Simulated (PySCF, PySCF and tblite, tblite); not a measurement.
# C6H8N2O: a path driven as a shift of bonds, and NMR exchange, part 2 of 2

PySCF and tblite. Atoms count from 0. The steps go on from the part before.

### Step 12. Shieldings, saddle of leg 1: PBE0/pcSseg-1 in acetonitrile

What the job is given:

```
{"job": {"kind": "nmr", "xc": "PBE0", "basis": "pcSseg-1", "solvent": "acetonitrile", "pop": false}, "charge": 0, "multiplicity": 1}
C     -2.863396    -0.180918     0.222161
C     -1.391579    -0.240824     0.576401
C     -0.489031     0.242034    -0.536017
O     -0.923170     0.650016    -1.590538
C      0.973342     0.197536    -0.293152
C      1.693365    -0.260293     0.817241
N      2.998914    -0.016882     0.657324
N      3.163755     0.556779    -0.634865
C      1.953617     0.631362    -1.193897
H     -3.080916    -0.801783    -0.658623
H     -3.483964    -0.532901     1.058501
H     -3.164588     0.846343    -0.027401
H     -1.165476     0.365325     1.472198
H     -1.080260    -1.267303     0.840877
H      1.332302    -0.728771     1.732820
H      3.713860    -0.476775    -0.240037
H      1.813225     1.017054    -2.202991
```

What it wrote:

```text
coarse grid: 14688 points
cycle   1  E = -417.3825977872  dE =  1.591e+00  |g| = 7.931e-01  |ddm| = 3.993e+00
cycle   2  E = -417.1094345414  dE =  2.732e-01  |g| = 1.437e+00  |ddm| = 2.344e+00
cycle   3  E = -417.5046356496  dE = -3.952e-01  |g| = 1.539e-01  |ddm| = 1.760e+00
cycle   4  E = -417.5092833888  dE = -4.648e-03  |g| = 6.136e-02  |ddm| = 1.704e-01
cycle   5  E = -417.5100862922  dE = -8.029e-04  |g| = 2.284e-02  |ddm| = 6.769e-02
cycle   6  E = -417.5101908905  dE = -1.046e-04  |g| = 7.230e-03  |ddm| = 2.156e-02
cycle   7  E = -417.5102021292  dE = -1.124e-05  |g| = 1.354e-03  |ddm| = 6.102e-03
cycle   8  E = -417.5102024957  dE = -3.665e-07  |g| = 4.721e-04  |ddm| = 1.527e-03
final grid: 143416 points
cycle   9  E = -417.5712184553  dE = -3.066e-05  |g| = 1.180e-02  |ddm| = 4.491e-02
cycle  10  E = -417.5711668886  dE =  5.157e-05  |g| = 2.054e-02  |ddm| = 2.811e-02
cycle  11  E = -417.5712461400  dE = -7.925e-05  |g| = 2.222e-03  |ddm| = 1.859e-02
cycle  12  E = -417.5712471464  dE = -1.006e-06  |g| = 2.660e-04  |ddm| = 1.857e-03
cycle  13  E = -417.5712471568  dE = -1.047e-08  |g| = 1.827e-04  |ddm| = 4.082e-04
cycle  14  E = -417.5712471645  dE = -7.621e-09  |g| = 4.478e-05  |ddm| = 1.924e-04
cycle  15  E = -417.5712471649  dE = -4.367e-10  |g| = 1.350e-05  |ddm| = 4.393e-05
converged SCF energy = -417.5712471649

GIAO shielding tensors (ppm)
atom      isotropic    diamagn.    paramagn.     s11        s22        s33       span
  0 C      176.580     243.687     -67.107    173.429    173.866    182.444      9.016
  1 C      147.095     254.108    -107.013    126.307    139.091    175.887     49.580
  2 C      -18.479     246.745    -265.224   -113.229    -42.250    100.043    213.272
  3 O     -261.141     402.616    -663.757   -819.264   -344.994    380.835   1200.099
  4 C       39.783     258.804    -219.021    -24.646     20.263    123.733    148.379
  5 C       26.812     247.574    -220.762    -56.489      3.487    133.437    189.927
  6 N      -38.470     324.177    -362.647   -204.254    -90.922    179.765    384.019
  7 N      -36.388     324.563    -360.951   -210.698    -87.497    189.031    399.730
  8 C       27.240     245.925    -218.685    -63.201     10.893    134.028    197.229
  9 H       30.056      28.250       1.806     26.094     27.776     36.299     10.206
 10 H       30.121      26.292       3.830     25.290     27.990     37.084     11.794
 11 H       30.007      28.170       1.837     25.955     27.808     36.258     10.303
 12 H       28.171      31.623      -3.451     23.380     28.941     32.193      8.813
 13 H       28.083      31.923      -3.840     23.248     28.720     32.281      9.033
 14 H       22.399      30.556      -8.157     19.515     21.498     26.184      6.669
 15 H       17.088      25.825      -8.736      4.515     22.583     24.167     19.652
 16 H       22.357      29.775      -7.418     19.268     22.302     25.502      6.234
```

It took 27 s on 1 thread of Arm Neoverse V1, shared host; peak memory 0.97 GiB.

This run: HOMO -7.69 eV, LUMO -1.49 eV; dipole 3.69 D.

### Step 13. Shieldings, end: PBE0/pcSseg-1 in acetonitrile

What the job is given:

```
{"job": {"kind": "nmr", "xc": "PBE0", "basis": "pcSseg-1", "solvent": "acetonitrile", "pop": false}, "charge": 0, "multiplicity": 1}
C     -2.863264    -0.159339     0.291556
C     -1.377073    -0.238798     0.575091
C     -0.521813     0.214686    -0.591274
O     -1.012769     0.597611    -1.632035
C      0.940461     0.174806    -0.416355
C      1.698731    -0.224374     0.677960
N      2.985120    -0.063683     0.315095
N      3.138346     0.407502    -0.924814
C      1.909473     0.557122    -1.381465
H     -3.131084    -0.784386    -0.572115
H     -3.449649    -0.493338     1.159682
H     -3.160442     0.870068     0.044889
H     -1.102137     0.374572     1.451796
H     -1.072189    -1.268608     0.834898
H      1.418750    -0.600222     1.659756
H      3.806424    -0.259312     0.873417
H      1.722579     0.933069    -2.386040
```

What it wrote:

```text
coarse grid: 14688 points
cycle   1  E = -417.4670652370  dE =  1.612e+00  |g| = 8.052e-01  |ddm| = 4.007e+00
cycle   2  E = -417.1739018390  dE =  2.932e-01  |g| = 1.475e+00  |ddm| = 2.485e+00
cycle   3  E = -417.5944977922  dE = -4.206e-01  |g| = 1.482e-01  |ddm| = 1.849e+00
cycle   4  E = -417.5987180818  dE = -4.220e-03  |g| = 6.748e-02  |ddm| = 1.739e-01
cycle   5  E = -417.5996585180  dE = -9.404e-04  |g| = 2.290e-02  |ddm| = 6.748e-02
cycle   6  E = -417.5997629698  dE = -1.045e-04  |g| = 6.076e-03  |ddm| = 2.062e-02
cycle   7  E = -417.5997707562  dE = -7.786e-06  |g| = 1.551e-03  |ddm| = 5.394e-03
final grid: 143416 points
cycle   8  E = -417.6597000010  dE = -2.403e-05  |g| = 1.286e-02  |ddm| = 4.159e-02
cycle   9  E = -417.6596363764  dE =  6.362e-05  |g| = 2.262e-02  |ddm| = 3.108e-02
cycle  10  E = -417.6597327402  dE = -9.636e-05  |g| = 2.059e-03  |ddm| = 2.060e-02
cycle  11  E = -417.6597336096  dE = -8.694e-07  |g| = 2.901e-04  |ddm| = 1.742e-03
cycle  12  E = -417.6597336211  dE = -1.150e-08  |g| = 2.029e-04  |ddm| = 4.354e-04
cycle  13  E = -417.6597336303  dE = -9.189e-09  |g| = 3.820e-05  |ddm| = 2.221e-04
cycle  14  E = -417.6597336306  dE = -3.095e-10  |g| = 1.165e-05  |ddm| = 4.666e-05
converged SCF energy = -417.6597336306

GIAO shielding tensors (ppm)
atom      isotropic    diamagn.    paramagn.     s11        s22        s33       span
  0 C      176.514     243.730     -67.216    173.612    173.660    182.271      8.658
  1 C      148.934     253.811    -104.877    130.451    139.192    177.160     46.709
  2 C      -16.629     246.330    -262.959   -104.321    -46.777    101.210    205.531
  3 O     -230.615     402.571    -633.185   -756.356   -323.597    388.109   1144.465
  4 C       57.762     257.301    -199.539     14.449     26.071    132.766    118.317
  5 C       46.620     249.134    -202.514    -24.327     19.348    144.839    169.166
  6 N       35.798     330.818    -295.020    -74.276     53.257    128.413    202.690
  7 N      -61.551     328.920    -390.471   -289.091    -82.191    186.629    475.721
  8 C       40.960     245.266    -204.306    -46.915     34.144    135.651    182.566
  9 H       30.097      28.257       1.841     26.062     27.893     36.337     10.275
 10 H       30.192      26.420       3.772     25.382     28.041     37.153     11.771
 11 H       30.087      28.255       1.832     26.044     27.899     36.318     10.274
 12 H       28.281      31.960      -3.679     23.290     29.202     32.351      9.060
 13 H       28.274      31.959      -3.686     23.280     29.192     32.349      9.069
 14 H       22.914      31.397      -8.483     20.015     22.861     25.867      5.853
 15 H       21.309      30.928      -9.619     15.399     22.570     25.957     10.558
 16 H       23.168      29.538      -6.371     20.012     23.592     25.900      5.888
```

Run time: 27 s. Hardware: 1 thread of Arm Neoverse V1, shared host; peak memory 0.98 GiB.

This run: HOMO -7.51 eV, LUMO -1.08 eV; dipole 6.80 D.

### Step 14. The path in numbers

What the job is given:

```
{"job": {"smiles": "CCC(=O)c1cn[nH]c1", "charge": 0, "mult": 1, "motion": "shift", "what": "1,2-shift in an azole", "atoms": [15, 7, 6], "drives": [{"terms": [["d", [15, 7], 1], ["d", [15, 6], -1]], "neg": true, "n": 14}], "study": "path", "level": {"kind": "nmr", "xc": "PBE0", "basis": "pcSseg-1", "solvent": "acetonitrile"}, "fields": [100, 300, 360], "first": 1, "seed": 723, "refine": {"xc": "PBE0", "basis": "def2-SVP"}, "kind": "path"}, "charge": 0, "multiplicity": 1}
C     -2.874609    -0.127178     0.224357
C     -1.401557    -0.249006     0.587974
C     -0.497776     0.205837    -0.540462
O     -0.918443     0.615642    -1.599868
C      0.938224     0.116133    -0.261302
C      1.617111    -0.327860     0.898445
N      2.917988    -0.249555     0.742957
N      3.111762     0.232897    -0.485263
C      1.961637     0.469381    -1.130001
H     -3.095143    -0.731613    -0.651899
H     -3.501078    -0.458603     1.048811
H     -3.118267     0.905815    -0.010891
H     -1.172519     0.355535     1.469220
H     -1.149796    -1.285478     0.826447
H      1.207805    -0.693437     1.818216
H      4.052291     0.375475    -0.820295
H      1.915373     0.858047    -2.126357
```

What it wrote:

```text
stationary points (kcal/mol above the start)
  n  kind          group   xTB      DFT    lowest mode
  0  minimum      Cs       0.00     0.00      46.8
  1  saddle       C1      47.44    55.49   -1614.0
  2  minimum      Cs       0.97    -0.06      44.5

GFN2-xTB energies: T/K, barrier G, reaction G (kcal/mol), k forward, k back (1/s)
 150.00    43.13     0.92   8.91e-51   1.97e-49
 200.00    43.13     0.92   6.24e-35   6.32e-34
 250.00    43.12     0.92   2.12e-25   1.34e-24
 298.15    43.11     0.91   3.14e-19   1.47e-18
 350.00    43.10     0.91    1.8e-14   6.67e-14
 400.00    43.09     0.91   4.81e-11   1.51e-10
 500.00    43.07     0.91   3.12e-06   7.77e-06

PBE0-D3(BJ)/def2-SVP energies: T/K, barrier G, reaction G (kcal/mol), k forward, k back (1/s)
 150.00    50.17     0.72   5.01e-61   5.52e-60
 200.00    50.16     0.71   1.28e-42    7.7e-42
 250.00    50.15     0.71    1.5e-31   6.25e-31
 298.15    50.14     0.71   2.19e-24   7.21e-24
 350.00    50.13     0.70   7.27e-19      2e-18
 400.00    50.12     0.70   6.89e-15   1.67e-14
 500.00    50.10     0.70   2.63e-09   5.31e-09

PBE0/pcSseg-1 + D3(BJ), IEF-PCM acetonitrile energies: T/K, barrier G, reaction G (kcal/mol), k forward, k back (1/s)
 150.00    51.19    -0.11   1.64e-62   1.12e-62
 200.00    51.18    -0.12   9.87e-44   7.35e-44
 250.00    51.17    -0.12   1.93e-32   1.51e-32
 298.15    51.16    -0.12   3.92e-25   3.18e-25
 350.00    51.15    -0.13   1.68e-19    1.4e-19
 400.00    51.14    -0.13   1.91e-15   1.63e-15
 500.00    51.12    -0.13   9.43e-10   8.26e-10
```

Barriers by level (kcal/mol; entropies in cal/(mol K)). Zero-point and thermal terms come from xTB in every row. ΔG‡ leaves symmetry out; the rate counts equivalent paths (a factor of 2); effective ΔG‡, where given, is the barrier that would give that rate by Eyring's equation alone:

| level | ΔE‡ | with zero-point | ΔH‡ | ΔS‡ | ΔG‡ (298 K) | ΔE of reaction | k at 298 K (1/s) | effective ΔG‡ |
| --- | --- | --- | --- | --- | --- | --- | --- | --- |
| GFN2-xTB | 47.44 | 43.15 | 43.18 | 0.3 | 43.11 | 0.97 | 3.1e-19 | 42.70 |
| PBE0-D3(BJ)/def2-SVP | 54.47 | 50.19 | 50.22 | 0.3 | 50.14 | 0.77 | 2.2e-24 | 49.73 |
| PBE0/pcSseg-1 + D3(BJ), IEF-PCM acetonitrile | 55.49 | 51.20 | 51.24 | 0.3 | 51.16 | -0.06 | 3.9e-25 | 50.75 |

Sites that the driver pairs across this motion, and where their lines would merge (no couplings; faster rotations or exchange between molecules can average them sooner):

| nucleus | sites: shielding (ppm) | proton frequency (MHz) | spread (Hz) | coalescence (K) | lines at 298 K |
| --- | --- | --- | --- | --- | --- |
| 15N | N6: -62.4; N6 (end): 35.8 | 360 | 3586 | above 800 | – |
| 15N | N7: 35.9; N7 (end): -61.6 | 360 | 3556 | above 800 | – |
| 13C | C8: 47.7; C8 (end): 41.0 | 360 | 612 | above 800 | – |
| 13C | C5: 40.2; C5 (end): 46.6 | 360 | 584 | above 800 | – |
| 17O | O3: -226.1; O3 (end): -230.6 | 360 | 220 | above 800 | – |
| 1H | H16: 22.84; H16 (end): 23.17 | 360 | 117 | above 800 | – |
| 1H | H14: 23.21; H14 (end): 22.91 | 360 | 105 | above 800 | – |
| 13C | C4: 57.1; C4 (end): 57.8 | 360 | 64 | above 800 | – |

Rows that set an atom against itself at the end compare its shielding in the two forms.

Lines of quadrupolar nuclei are broad, so their coalescence could hardly be seen.

### Step 15. Nudged elastic band, band settings drawn wide

What the job is given:

```
{"job": {"images": 11, "spring": 3.0, "start": "idpp", "climb": false, "fmax": 0.03, "method": "GFN2-xTB", "steps": 200, "xc": "GFN2-xTB", "basis": "xTB", "kind": "neb"}, "charge": 0, "multiplicity": 1}
C     -2.878942    -0.130242     0.215502
C     -1.406675    -0.250417     0.582763
C     -0.500212     0.208073    -0.542202
O     -0.918203     0.618650    -1.602348
C      0.935165     0.120302    -0.258865
C      1.611138    -0.323100     0.902815
N      2.912417    -0.244342     0.750923
N      3.109331     0.237808    -0.476943
C      1.960862     0.473634    -1.124841
H     -3.096540    -0.733762    -0.662070
H     -3.507017    -0.463565     1.037989
H     -3.123446     0.902637    -0.019230
H     -1.181381     0.352653     1.465983
H     -1.154074    -1.287042     0.819777
H      1.199530    -0.687443     1.822045
H      4.050475     0.381565    -0.809817
H      1.917035     0.861969    -2.121441
```

What it wrote:

```text
image   E - E0 / eV
  0       0.0000
  1       0.0158
  2       0.2356
  3       0.8029
  4       1.6237
  5       2.1624
  6       1.7395
  7       0.9196
  8       0.3123
  9       0.0604
 10       0.0423
```

The highest point is number 5, 49.9 kcal/mol above the first.

### Step 16. What came out

What follows sums up all 2 parts.

| quantity | value |
| --- | --- |
| barrier (PBE0/pcSseg-1 + D3(BJ), IEF-PCM acetonitrile) | ΔE‡ 55.5, ΔG‡(298 K) 51.2 kcal/mol |
| barrier (GFN2-xTB) | ΔE‡ 47.4 kcal/mol |
| rate at 298 K | 3.9e-25 s⁻¹ |
| end of the path | -0.1 kcal/mol from the start |
| stages that failed or stayed incomplete | 2 |

**Reading.** DFT puts the top 55.5 kcal/mol above the start (xTB: 47.4); the rate from the DFT barrier is 3.9e-25 s⁻¹ at 298 K. An error of 1.4 kcal/mol changes that rate tenfold. The moving atom is hydrogen and the barrier is narrow, so tunnelling, which is left out, should speed the exchange.
